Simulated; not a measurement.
Write a Python script for the program's Python interface that makes a short molecular-dynamics run of Ge2H4O, SMILES [O]1[GeH2][GeH2]1. Level of theory: BLYP, def2-SVP basis, multiplicity 1.

```yaml
atoms:
  - { symbol: O, position_ang: [-0.6581, -0.6127, 0.7925] }
  - { symbol: Ge, position_ang: [-0.7634, -0.0970, -0.9432] }
  - { symbol: Ge, position_ang: [0.8705, 0.2109, 0.7434] }
  - { symbol: H, position_ang: [-0.5365, -1.3325, -1.8517] }
  - { symbol: H, position_ang: [-1.7625, 1.0607, -1.1674] }
  - { symbol: H, position_ang: [0.8653, 1.5637, 1.5369] }
  - { symbol: H, position_ang: [2.0460, -0.8611, 0.8438] }
```

`run_md.py`
```python
"""A short Born-Oppenheimer trajectory of Ge2H4O."""

import dft as az
import numpy as np

config = {
    "basis": "def2-SVP",
    "functional": "BLYP",
    "n_steps": 40,
    "temperature_k": 500,
}

GEOMETRY = """
O    -0.65810   -0.61270    0.79250
Ge   -0.76340   -0.09700   -0.94320
Ge    0.87050    0.21090    0.74340
H    -0.53650   -1.33250   -1.85170
H    -1.76250    1.06070   -1.16740
H     0.86530    1.56370    1.53690
H     2.04600   -0.86110    0.84380
"""


def main() -> None:
    ge2h4o = az.Crystal.molecule()
    for line in GEOMETRY.strip().splitlines():
        symbol, *xyz = line.split()
        ge2h4o = ge2h4o.atom(symbol, [float(v) for v in xyz])

    base = (
        ge2h4o.calculation()
        .basis(gaussian=config["basis"])
        .functional(config["functional"])
        .accuracy("high")
        .md("nve", timestep=0.5, steps=config["n_steps"], temperature=config["temperature_k"], initial_velocities="maxwell_boltzmann", seed=27)
    )
    frames = []
    base.session().plan().execute(on_event=lambda e: frames.append(e["data"]) if e["event"] == "md_step" else None)
    print("t (fs)   E_pot (eV)      E_kin (eV)   T (K)   d(0-1) (A)")
    for f in frames[::3]:
        xyz = np.array(f["positions_ang"])
        print(f"{f['time_fs']:6.2f} {f['lagrangian_ev']:14.5f} {f['e_kin_ev']:10.5f} {f['temperature_k']:8.1f} {np.linalg.norm(xyz[0] - xyz[1]):9.4f}")
    kept = np.array([f["conserved_ev"] for f in frames])
    print(f"conserved energy moves by at most {1000 * np.ptp(kept):.3f} meV")


if __name__ == "__main__":
    main()
```

```console
$ python run_md.py
t (fs)   E_pot (eV)      E_kin (eV)   T (K)   d(0-1) (A)
  0.00  -115134.17512    0.32315    500.0    1.8138
  1.50  -115134.12991    0.27822    430.5    1.8097
  3.00  -115134.08575    0.23481    363.3    1.8087
  4.50  -115134.13542    0.28448    440.2    1.8110
  6.00  -115134.27549    0.42358    655.4    1.8165
  7.50  -115134.38526    0.53283    824.4    1.8250
  9.00  -115134.39180    0.53973    835.1    1.8363
 10.50  -115134.33490    0.48341    748.0    1.8500
 12.00  -115134.28809    0.43680    675.8    1.8655
 13.50  -115134.27973    0.42826    662.6    1.8823
 15.00  -115134.28705    0.43529    673.5    1.8996
 16.50  -115134.26905    0.41706    645.3    1.9168
 18.00  -115134.19879    0.34697    536.9    1.9333
 19.50  -115134.10641    0.25529    395.0    1.9483
conserved energy moves by at most 1.639 meV
```

Reading the output:
- These settings explore the input space; basis and method may be short of convergence.
- The trajectory is only some femtoseconds long, so its temperature is not equilibrated; where the script doesn't relax first, it starts from a rough generated geometry.
- The temperature counts the internal degrees of freedom alone.
- Hardware and time: 6.4 min on 1 thread of Arm Neoverse V2, on a shared host, peak memory 0.35 GiB.

(Lines on the test bed's own set-up are left out of the output.)
